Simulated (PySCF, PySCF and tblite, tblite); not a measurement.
# C₆H₁₀O: conformers and averaged spectra, part 2 of 3

PySCF and tblite. Atoms count from 0. The steps go on from the part before.

## 8. Shieldings, conformer 3: WP04/pcSseg-1 in chloroform

The job: settings as JSON, then the geometry in Å.

```
{"job": {"xc": "WP04", "basis": "pcSseg-1", "solvent": "chloroform", "kind": "nmr", "pop": false}, "charge": 0, "multiplicity": 1}
C      2.459270     0.275810    -0.128263
C      1.732793    -0.776981    -0.477200
C      0.318597    -1.040048    -0.120723
O     -0.144620    -2.149257    -0.264288
C     -0.513808     0.128230     0.383957
C     -1.806417    -0.371829     1.020726
C     -0.812826     1.053904    -0.801014
H      2.071866     1.087178     0.464839
H      3.493117     0.362311    -0.420244
H      2.181862    -1.580514    -1.047965
H      0.066289     0.679037     1.129968
H     -1.585791    -1.013241     1.870618
H     -2.377223    -0.951545     0.299807
H     -2.411437     0.465668     1.359474
H     -1.398430     0.523032    -1.548444
H      0.104962     1.404927    -1.266885
H     -1.385201     1.915347    -0.464272
```

Standard output:

```text
coarse grid: 13808 points
cycle   1  E = -317.0129294066  dE =  7.129e-01  |g| = 1.143e+00  |ddm| = 3.694e+00
cycle   2  E = -316.2999858838  dE =  7.129e-01  |g| = 2.147e+00  |ddm| = 2.998e+00
cycle   3  E = -317.2304805984  dE = -9.305e-01  |g| = 4.114e-01  |ddm| = 2.523e+00
cycle   4  E = -317.2680898981  dE = -3.761e-02  |g| = 9.340e-02  |ddm| = 3.726e-01
cycle   5  E = -317.2699850428  dE = -1.895e-03  |g| = 2.970e-02  |ddm| = 8.368e-02
cycle   6  E = -317.2701798167  dE = -1.948e-04  |g| = 9.800e-03  |ddm| = 3.199e-02
cycle   7  E = -317.2701998672  dE = -2.005e-05  |g| = 4.293e-03  |ddm| = 9.883e-03
cycle   8  E = -317.2702042803  dE = -4.413e-06  |g| = 7.224e-04  |ddm| = 3.081e-03
final grid: 132176 points
cycle   9  E = -317.3507537702  dE = -6.168e-05  |g| = 1.148e-02  |ddm| = 3.768e-02
cycle  10  E = -317.3506910164  dE =  6.275e-05  |g| = 2.094e-02  |ddm| = 2.274e-02
cycle  11  E = -317.3507811624  dE = -9.015e-05  |g| = 4.246e-03  |ddm| = 1.668e-02
cycle  12  E = -317.3507846127  dE = -3.450e-06  |g| = 3.152e-04  |ddm| = 2.937e-03
cycle  13  E = -317.3507846274  dE = -1.466e-08  |g| = 2.134e-04  |ddm| = 4.738e-04
cycle  14  E = -317.3507846377  dE = -1.028e-08  |g| = 7.167e-05  |ddm| = 1.996e-04
cycle  15  E = -317.3507846389  dE = -1.202e-09  |g| = 1.886e-05  |ddm| = 5.716e-05
cycle  16  E = -317.3507846390  dE = -9.356e-11  |g| = 2.704e-06  |ddm| = 1.517e-05
converged SCF energy = -317.3507846390

GIAO shielding tensors (ppm)
atom      isotropic    diamagn.    paramagn.     s11        s22        s33       span
  0 C       37.724     258.525    -220.801    -84.096     37.128    160.138    244.234
  1 C       32.546     256.299    -223.753    -70.831     44.286    124.183    195.014
  2 C      -39.585     253.926    -293.511   -126.521    -76.970     84.736    211.257
  3 O     -271.958     405.431    -677.389   -817.014   -354.628    355.767   1172.781
  4 C      133.045     252.942    -119.897    112.453    137.075    149.606     37.153
  5 C      155.935     247.195     -91.260    146.369    149.634    171.802     25.433
  6 C      149.791     250.100    -100.309    130.023    146.377    172.974     42.950
  7 H       25.668      34.607      -8.939     22.413     24.978     29.613      7.200
  8 H       25.671      27.815      -2.145     23.513     25.481     28.017      4.504
  9 H       25.893      30.520      -4.627     24.148     24.690     28.842      4.694
 10 H       28.817      35.623      -6.806     24.609     28.765     33.077      8.468
 11 H       30.884      30.560       0.324     27.250     28.112     37.290     10.040
 12 H       30.584      31.307      -0.723     27.487     28.729     35.537      8.050
 13 H       31.084      30.028       1.055     27.142     29.431     36.678      9.537
 14 H       31.057      32.133      -1.076     27.736     29.453     35.984      8.248
 15 H       30.508      33.216      -2.709     26.150     30.119     35.254      9.104
 16 H       30.639      31.256      -0.617     27.096     28.561     36.260      9.164
```

Wall time 20 s (1 thread of Arm Neoverse V1, shared host); peak memory 0.99 GiB.

This run: HOMO -8.47 eV, LUMO -3.74 eV; dipole 4.15 D.

## 9. Single-point energy, conformer 3: B3LYP/def2-SVP in chloroform

The job, as its differences from that of step 8:

```diff
@@ -1,2 +1,2 @@
-{"job": {"xc": "WP04", "basis": "pcSseg-1", "solvent": "chloroform", "kind": "nmr", "pop": false}, "charge": 0, "multiplicity": 1}
+{"job": {"xc": "B3LYP", "basis": "def2-SVP", "solvent": "chloroform", "kind": "sp"}, "charge": 0, "multiplicity": 1}
 C      2.459270     0.275810    -0.128263
```

Standard output:

```text
coarse grid: 13808 points
cycle   1  E = -309.4220223287  dE =  7.369e-01  |g| = 8.360e-01  |ddm| = 4.267e+00
cycle   2  E = -309.0388477459  dE =  3.832e-01  |g| = 1.613e+00  |ddm| = 3.171e+00
cycle   3  E = -309.5595378922  dE = -5.207e-01  |g| = 2.090e-01  |ddm| = 2.466e+00
cycle   4  E = -309.5700458868  dE = -1.051e-02  |g| = 5.421e-02  |ddm| = 2.650e-01
cycle   5  E = -309.5707153776  dE = -6.695e-04  |g| = 1.386e-02  |ddm| = 6.606e-02
cycle   6  E = -309.5707617163  dE = -4.634e-05  |g| = 3.865e-03  |ddm| = 1.884e-02
cycle   7  E = -309.5707646899  dE = -2.974e-06  |g| = 1.635e-03  |ddm| = 5.484e-03
final grid: 132176 points
cycle   8  E = -309.6381963676  dE = -3.972e-05  |g| = 7.133e-03  |ddm| = 3.351e-02
cycle   9  E = -309.6381789144  dE =  1.745e-05  |g| = 1.147e-02  |ddm| = 1.759e-02
cycle  10  E = -309.6382083150  dE = -2.940e-05  |g| = 2.247e-03  |ddm| = 1.206e-02
cycle  11  E = -309.6382093132  dE = -9.982e-07  |g| = 1.913e-04  |ddm| = 2.248e-03
cycle  12  E = -309.6382093186  dE = -5.460e-09  |g| = 1.197e-04  |ddm| = 2.767e-04
cycle  13  E = -309.6382093221  dE = -3.513e-09  |g| = 3.648e-05  |ddm| = 1.402e-04
cycle  14  E = -309.6382093225  dE = -3.439e-10  |g| = 7.037e-06  |ddm| = 4.943e-05
converged SCF energy = -309.6382093225
```

Run time: 8.3 s. Hardware: 1 thread of Arm Neoverse V1, shared host; peak memory 0.74 GiB.

This run: HOMO -6.89 eV, LUMO -1.61 eV; dipole 3.70 D.

## 10. Couplings, conformer 1: B3LYP/6-31G*+pcJ-1

The job: settings as JSON, then the geometry in Å.

```
{"job": {"xc": "B3LYP", "basis": {"default": "6-31G*", "H": "pcJ-1"}, "nuclei": ["H", "F", "P", "Si", "B"], "kind": "j"}, "charge": 0, "multiplicity": 1}
C      2.880944    -0.226298    -0.752421
C      1.648638     0.263492    -0.708117
C      0.504002    -0.567932    -0.266012
O      0.629129    -1.726037     0.058571
C     -0.831075     0.161141    -0.228927
C     -0.831270     1.080156     0.998302
C     -1.990735    -0.826458    -0.169939
H      3.064488    -1.247129    -0.457318
H      3.727693     0.354920    -1.076144
H      1.432377     1.280763    -1.002113
H     -0.913418     0.776236    -1.132023
H     -0.743957     0.486691     1.905774
H     -1.760964     1.643059     1.041404
H     -0.001785     1.783159     0.965345
H     -1.996704    -1.455795    -1.056698
H     -2.939104    -0.298482    -0.106751
H     -1.885258    -1.469457     0.700124
```

Standard output:

```text
coarse grid: 13808 points
cycle   1  E = -309.7632739974  dE =  8.003e-01  |g| = 8.731e-01  |ddm| = 3.515e+00
cycle   2  E = -309.2476385344  dE =  5.156e-01  |g| = 1.800e+00  |ddm| = 2.742e+00
cycle   3  E = -309.9136491675  dE = -6.660e-01  |g| = 2.533e-01  |ddm| = 2.184e+00
cycle   4  E = -309.9288983064  dE = -1.525e-02  |g| = 6.739e-02  |ddm| = 2.889e-01
cycle   5  E = -309.9299129343  dE = -1.015e-03  |g| = 1.808e-02  |ddm| = 6.708e-02
cycle   6  E = -309.9299880224  dE = -7.509e-05  |g| = 6.452e-03  |ddm| = 2.020e-02
cycle   7  E = -309.9299971823  dE = -9.160e-06  |g| = 2.593e-03  |ddm| = 6.959e-03
final grid: 132176 points
cycle   8  E = -309.8741957651  dE = -3.815e-05  |g| = 9.754e-03  |ddm| = 3.090e-02
cycle   9  E = -309.8741555055  dE =  4.026e-05  |g| = 1.637e-02  |ddm| = 2.168e-02
cycle  10  E = -309.8742182199  dE = -6.271e-05  |g| = 2.893e-03  |ddm| = 1.558e-02
cycle  11  E = -309.8742199393  dE = -1.719e-06  |g| = 3.980e-04  |ddm| = 2.605e-03
cycle  12  E = -309.8742199629  dE = -2.363e-08  |g| = 2.371e-04  |ddm| = 4.993e-04
cycle  13  E = -309.8742199765  dE = -1.365e-08  |g| = 5.045e-05  |ddm| = 2.357e-04
cycle  14  E = -309.8742199772  dE = -6.492e-10  |g| = 9.352e-06  |ddm| = 5.604e-05
converged SCF energy = -309.8742199772

Indirect spin-spin couplings (Hz)
  i      j    bonds     total        FC       PSO       DSO        SD
  7 H    8 H    2      0.518     1.333     2.749    -3.564         -
  7 H    9 H    3     16.649    18.283     1.585    -3.219         -
  7 H   10 H    5     -0.521    -0.156     0.736    -1.101         -
  7 H   11 H    6     -0.179    -0.015     0.276    -0.440         -
  7 H   12 H    6     -0.408    -0.065     0.735    -1.078         -
  7 H   13 H    6     -0.325    -0.104     0.377    -0.598         -
  7 H   14 H    6     -0.208    -0.032     0.328    -0.504         -
  7 H   15 H    6     -0.225     0.082     0.671    -0.978         -
  7 H   16 H    6     -0.166     0.021     0.366    -0.553         -
  8 H    9 H    3     11.061    11.584     0.186    -0.709         -
  8 H   10 H    5     -0.423    -0.172     0.509    -0.760         -
  8 H   11 H    6     -0.280    -0.011     0.507    -0.775         -
  8 H   12 H    6     -0.342    -0.056     0.621    -0.907         -
  8 H   13 H    6     -0.210    -0.113     0.143    -0.239         -
  8 H   14 H    6     -0.309    -0.033     0.531    -0.807         -
  8 H   16 H    6     -0.316     0.005     0.637    -0.958         -
  9 H   10 H    4      0.867     0.183    -1.250     1.934         -
  9 H   11 H    5     -0.192     0.002     0.553    -0.746         -
  9 H   13 H    5      0.704     0.001    -1.429     2.132         -
  9 H   15 H    5     -0.166     0.035     0.631    -0.832         -
  9 H   16 H    5     -0.342    -0.001     0.842    -1.183         -
 10 H   11 H    3     13.873    14.714     1.865    -2.706         -
 10 H   12 H    3      5.645     5.665     0.246    -0.266         -
 10 H   13 H    3      3.168     3.143     0.238    -0.213         -
 10 H   14 H    3      3.639     3.647     0.173    -0.181         -
 10 H   15 H    3      2.840     2.905     0.299    -0.364         -
 10 H   16 H    3     12.462    13.313     1.856    -2.708         -
 11 H   12 H    2    -13.589   -13.115     2.013    -2.487         -
 11 H   13 H    2    -13.843   -13.413     1.950    -2.379         -
 11 H   14 H    4     -0.642    -0.176     1.103    -1.570         -
 11 H   15 H    4     -0.409    -0.269     0.327    -0.468         -
 11 H   16 H    4      0.182    -0.253    -0.993     1.428         -
 12 H   13 H    2    -14.130   -13.663     2.052    -2.519         -
 12 H   14 H    4     -0.334     0.122     1.055    -1.511         -
 12 H   15 H    4      0.222    -0.164    -0.903     1.289         -
 12 H   16 H    4     -0.469    -0.288     0.396    -0.577         -
 13 H   14 H    4      2.937     3.440     1.289    -1.793         -
 13 H   15 H    4     -0.401     0.052     1.059    -1.513         -
 13 H   16 H    4     -0.681    -0.219     1.048    -1.511         -
 14 H   15 H    2    -13.185   -12.703     2.103    -2.584         -
 14 H   16 H    2    -14.749   -14.357     1.933    -2.325         -
 15 H   16 H    2    -13.291   -12.829     2.039    -2.500         -
```

Wall time 27 s (1 thread of Arm Neoverse V1, shared host); peak memory 0.94 GiB.

Key values: HOMO -6.69 eV, LUMO -1.52 eV; dipole 2.54 D.

## 11. Couplings, conformer 2: B3LYP/6-31G*+pcJ-1

The job: settings as JSON, then the geometry in Å.

```
{"job": {"xc": "B3LYP", "basis": {"default": "6-31G*", "H": "pcJ-1"}, "nuclei": ["H", "F", "P", "Si", "B"], "kind": "j"}, "charge": 0, "multiplicity": 1}
C      2.772651     0.237919     0.417465
C      1.462093     0.043096     0.495136
C      0.576095     0.354700    -0.648491
O      1.002770     0.795726    -1.692438
C     -0.908980     0.092117    -0.448163
C     -1.463910     0.960819     0.681762
C     -1.165626    -1.393118    -0.188335
H      3.206116     0.629015    -0.489330
H      3.442512     0.020470     1.232195
H      1.005744    -0.347276     1.391883
H     -1.404803     0.374648    -1.383139
H     -1.027560     0.690364     1.640240
H     -2.541888     0.831005     0.749321
H     -1.255056     2.011192     0.491210
H     -2.236660    -1.578105    -0.142499
H     -0.724444    -1.713014     0.752513
H     -0.746053    -1.997529    -0.989526
```

Standard output:

```text
coarse grid: 13808 points
cycle   1  E = -309.7624184017  dE =  7.973e-01  |g| = 8.712e-01  |ddm| = 3.504e+00
cycle   2  E = -309.2618216306  dE =  5.006e-01  |g| = 1.780e+00  |ddm| = 2.809e+00
cycle   3  E = -309.9108540749  dE = -6.490e-01  |g| = 2.597e-01  |ddm| = 2.245e+00
cycle   4  E = -309.9269003284  dE = -1.605e-02  |g| = 6.795e-02  |ddm| = 2.973e-01
cycle   5  E = -309.9279276895  dE = -1.027e-03  |g| = 1.955e-02  |ddm| = 6.911e-02
cycle   6  E = -309.9280150394  dE = -8.735e-05  |g| = 7.001e-03  |ddm| = 2.043e-02
cycle   7  E = -309.9280256899  dE = -1.065e-05  |g| = 2.790e-03  |ddm| = 7.176e-03
cycle   8  E = -309.9280276655  dE = -1.976e-06  |g| = 5.291e-04  |ddm| = 3.211e-03
final grid: 132176 points
cycle   9  E = -309.8722537729  dE = -4.605e-05  |g| = 7.568e-03  |ddm| = 3.232e-02
cycle  10  E = -309.8722376247  dE =  1.615e-05  |g| = 1.144e-02  |ddm| = 1.570e-02
cycle  11  E = -309.8722667489  dE = -2.912e-05  |g| = 3.071e-03  |ddm| = 1.138e-02
cycle  12  E = -309.8722685916  dE = -1.843e-06  |g| = 2.302e-04  |ddm| = 2.672e-03
cycle  13  E = -309.8722686004  dE = -8.856e-09  |g| = 1.337e-04  |ddm| = 3.567e-04
cycle  14  E = -309.8722686046  dE = -4.200e-09  |g| = 4.277e-05  |ddm| = 1.597e-04
cycle  15  E = -309.8722686051  dE = -4.517e-10  |g| = 1.350e-05  |ddm| = 4.742e-05
converged SCF energy = -309.8722686051

Indirect spin-spin couplings (Hz)
  i      j    bonds     total        FC       PSO       DSO        SD
  7 H    8 H    2      0.740     1.551     2.737    -3.549         -
  7 H    9 H    3     16.697    18.318     1.556    -3.176         -
  7 H   11 H    6     -0.284    -0.010     0.505    -0.780         -
  7 H   12 H    6     -0.418    -0.072     0.750    -1.096         -
  7 H   13 H    6     -0.182    -0.009     0.294    -0.467         -
  7 H   14 H    6     -0.417    -0.071     0.750    -1.096         -
  7 H   15 H    6     -0.283    -0.008     0.506    -0.781         -
  7 H   16 H    6     -0.182    -0.009     0.294    -0.467         -
  8 H    9 H    3     11.270    11.772     0.128    -0.631         -
  8 H   10 H    5      0.261     0.709     0.914    -1.362         -
  8 H   12 H    6     -0.382    -0.082     0.659    -0.958         -
  8 H   13 H    6     -0.237    -0.005     0.430    -0.662         -
  8 H   14 H    6     -0.382    -0.082     0.659    -0.958         -
  8 H   16 H    6     -0.237    -0.005     0.429    -0.660         -
  9 H   10 H    4     -0.463     0.040     1.173    -1.676         -
  9 H   11 H    5      0.719    -0.179    -1.941     2.839         -
  9 H   15 H    5      0.717    -0.182    -1.943     2.842         -
 10 H   11 H    3     13.786    14.624     1.848    -2.687         -
 10 H   12 H    3      4.445     4.437     0.171    -0.164         -
 10 H   13 H    3      3.373     3.387     0.228    -0.242         -
 10 H   14 H    3      4.460     4.451     0.169    -0.161         -
 10 H   15 H    3     13.785    14.623     1.848    -2.687         -
 10 H   16 H    3      3.359     3.374     0.229    -0.244         -
 11 H   12 H    2    -14.118   -13.687     2.008    -2.440         -
 11 H   13 H    2    -13.442   -13.009     1.971    -2.404         -
 11 H   14 H    4     -0.431    -0.278     0.374    -0.527         -
 11 H   15 H    4      0.198    -0.245    -0.957     1.400         -
 11 H   16 H    4     -0.710    -0.263     1.081    -1.528         -
 12 H   13 H    2    -14.290   -13.805     2.070    -2.555         -
 12 H   14 H    4      0.324    -0.034    -0.837     1.194         -
 12 H   15 H    4     -0.430    -0.278     0.372    -0.523         -
 12 H   16 H    4     -0.596    -0.141     1.078    -1.533         -
 13 H   14 H    4     -0.598    -0.143     1.077    -1.532         -
 13 H   15 H    4     -0.709    -0.261     1.082    -1.529         -
 13 H   16 H    4      2.451     2.940     1.303    -1.793         -
 14 H   15 H    2    -14.130   -13.699     2.008    -2.439         -
 14 H   16 H    2    -14.296   -13.811     2.070    -2.555         -
 15 H   16 H    2    -13.449   -13.017     1.971    -2.403         -
```

It took 27 s on 1 thread of Arm Neoverse V1, shared host; peak memory 0.94 GiB.

In short: HOMO -6.59 eV, LUMO -1.53 eV; dipole 2.60 D.

## 12. Couplings, conformer 3: B3LYP/6-31G*+pcJ-1

The job: settings as JSON, then the geometry in Å.

```
{"job": {"xc": "B3LYP", "basis": {"default": "6-31G*", "H": "pcJ-1"}, "nuclei": ["H", "F", "P", "Si", "B"], "kind": "j"}, "charge": 0, "multiplicity": 1}
C      2.459270     0.275810    -0.128263
C      1.732793    -0.776981    -0.477200
C      0.318597    -1.040048    -0.120723
O     -0.144620    -2.149257    -0.264288
C     -0.513808     0.128230     0.383957
C     -1.806417    -0.371829     1.020726
C     -0.812826     1.053904    -0.801014
H      2.071866     1.087178     0.464839
H      3.493117     0.362311    -0.420244
H      2.181862    -1.580514    -1.047965
H      0.066289     0.679037     1.129968
H     -1.585791    -1.013241     1.870618
H     -2.377223    -0.951545     0.299807
H     -2.411437     0.465668     1.359474
H     -1.398430     0.523032    -1.548444
H      0.104962     1.404927    -1.266885
H     -1.385201     1.915347    -0.464272
```

Standard output:

```text
coarse grid: 13808 points
cycle   1  E = -309.7611190178  dE =  8.022e-01  |g| = 8.719e-01  |ddm| = 3.515e+00
cycle   2  E = -309.2455730729  dE =  5.155e-01  |g| = 1.790e+00  |ddm| = 2.645e+00
cycle   3  E = -309.9105017426  dE = -6.649e-01  |g| = 2.623e-01  |ddm| = 2.121e+00
cycle   4  E = -309.9270220019  dE = -1.652e-02  |g| = 7.143e-02  |ddm| = 3.013e-01
cycle   5  E = -309.9281150568  dE = -1.093e-03  |g| = 2.403e-02  |ddm| = 7.661e-02
cycle   6  E = -309.9282456091  dE = -1.306e-04  |g| = 8.585e-03  |ddm| = 2.786e-02
cycle   7  E = -309.9282641453  dE = -1.854e-05  |g| = 2.549e-03  |ddm| = 8.922e-03
cycle   8  E = -309.9282656180  dE = -1.473e-06  |g| = 5.953e-04  |ddm| = 2.596e-03
final grid: 132176 points
cycle   9  E = -309.8725831095  dE = -4.131e-05  |g| = 7.495e-03  |ddm| = 2.533e-02
cycle  10  E = -309.8725692230  dE =  1.389e-05  |g| = 1.085e-02  |ddm| = 1.518e-02
cycle  11  E = -309.8725959562  dE = -2.673e-05  |g| = 3.022e-03  |ddm| = 1.069e-02
cycle  12  E = -309.8725977728  dE = -1.817e-06  |g| = 2.288e-04  |ddm| = 2.629e-03
cycle  13  E = -309.8725977828  dE = -9.968e-09  |g| = 1.105e-04  |ddm| = 3.318e-04
cycle  14  E = -309.8725977859  dE = -3.061e-09  |g| = 2.407e-05  |ddm| = 1.272e-04
cycle  15  E = -309.8725977860  dE = -9.913e-11  |g| = 1.329e-05  |ddm| = 2.860e-05
converged SCF energy = -309.8725977860

Indirect spin-spin couplings (Hz)
  i      j    bonds     total        FC       PSO       DSO        SD
  7 H    8 H    2     -1.139    -0.436     2.676    -3.379         -
  7 H    9 H    3     18.429    20.014     1.608    -3.193         -
  7 H   10 H    5      0.454    -0.545    -2.274     3.273         -
  7 H   12 H    6     -0.191     0.072     0.645    -0.908         -
  7 H   14 H    6     -0.242     0.020     0.598    -0.860         -
  7 H   15 H    6      0.573     0.037    -1.190     1.726         -
  8 H    9 H    3     13.143    13.606     0.125    -0.588         -
  8 H   10 H    5     -0.165     0.156     0.563    -0.883         -
  8 H   11 H    6     -0.310    -0.013     0.591    -0.888         -
  8 H   12 H    6     -0.246     0.109     0.736    -1.091         -
  8 H   13 H    6     -0.267     0.035     0.672    -0.974         -
  8 H   14 H    6     -0.324     0.012     0.693    -1.029         -
  8 H   16 H    6     -0.382    -0.073     0.683    -0.991         -
  9 H   10 H    4     -0.677    -0.113     1.059    -1.622         -
  9 H   11 H    5     -0.244     0.078     0.699    -1.020         -
  9 H   12 H    5     -0.272     0.049     0.706    -1.027         -
  9 H   13 H    5      0.260     0.672     0.946    -1.358         -
  9 H   14 H    5     -0.166     0.032     0.455    -0.653         -
  9 H   16 H    5     -0.192     0.248     0.990    -1.430         -
 10 H   11 H    3      3.555     3.539     0.141    -0.126         -
 10 H   12 H    3     12.326    13.164     1.834    -2.672         -
 10 H   13 H    3      3.142     3.173     0.239    -0.271         -
 10 H   14 H    3     14.317    15.155     1.828    -2.665         -
 10 H   15 H    3      3.317     3.295     0.178    -0.155         -
 10 H   16 H    3      5.659     5.658     0.189    -0.188         -
 11 H   12 H    2    -14.801   -14.412     1.917    -2.306         -
 11 H   13 H    2    -13.189   -12.709     2.088    -2.568         -
 11 H   14 H    4     -0.639    -0.175     1.096    -1.559         -
 11 H   15 H    4      2.921     3.422     1.280    -1.781         -
 11 H   16 H    4     -0.308     0.146     1.051    -1.505         -
 12 H   13 H    2    -13.157   -12.697     2.028    -2.488         -
 12 H   14 H    4      0.194    -0.248    -1.009     1.450         -
 12 H   15 H    4     -0.656    -0.200     1.030    -1.486         -
 12 H   16 H    4     -0.456    -0.281     0.381    -0.555         -
 13 H   14 H    4     -0.405    -0.264     0.324    -0.464         -
 13 H   15 H    4     -0.390     0.059     1.043    -1.492         -
 13 H   16 H    4      0.234    -0.154    -0.912     1.301         -
 14 H   15 H    2    -13.880   -13.458     1.913    -2.335         -
 14 H   16 H    2    -13.984   -13.525     1.995    -2.454         -
 15 H   16 H    2    -13.765   -13.305     2.013    -2.473         -
```

Run time: 28 s. Hardware: 1 thread of Arm Neoverse V1, shared host; peak memory 0.94 GiB.

Key values: HOMO -6.72 eV, LUMO -1.53 eV; dipole 2.94 D.

(Continued in part 3 of 3.)
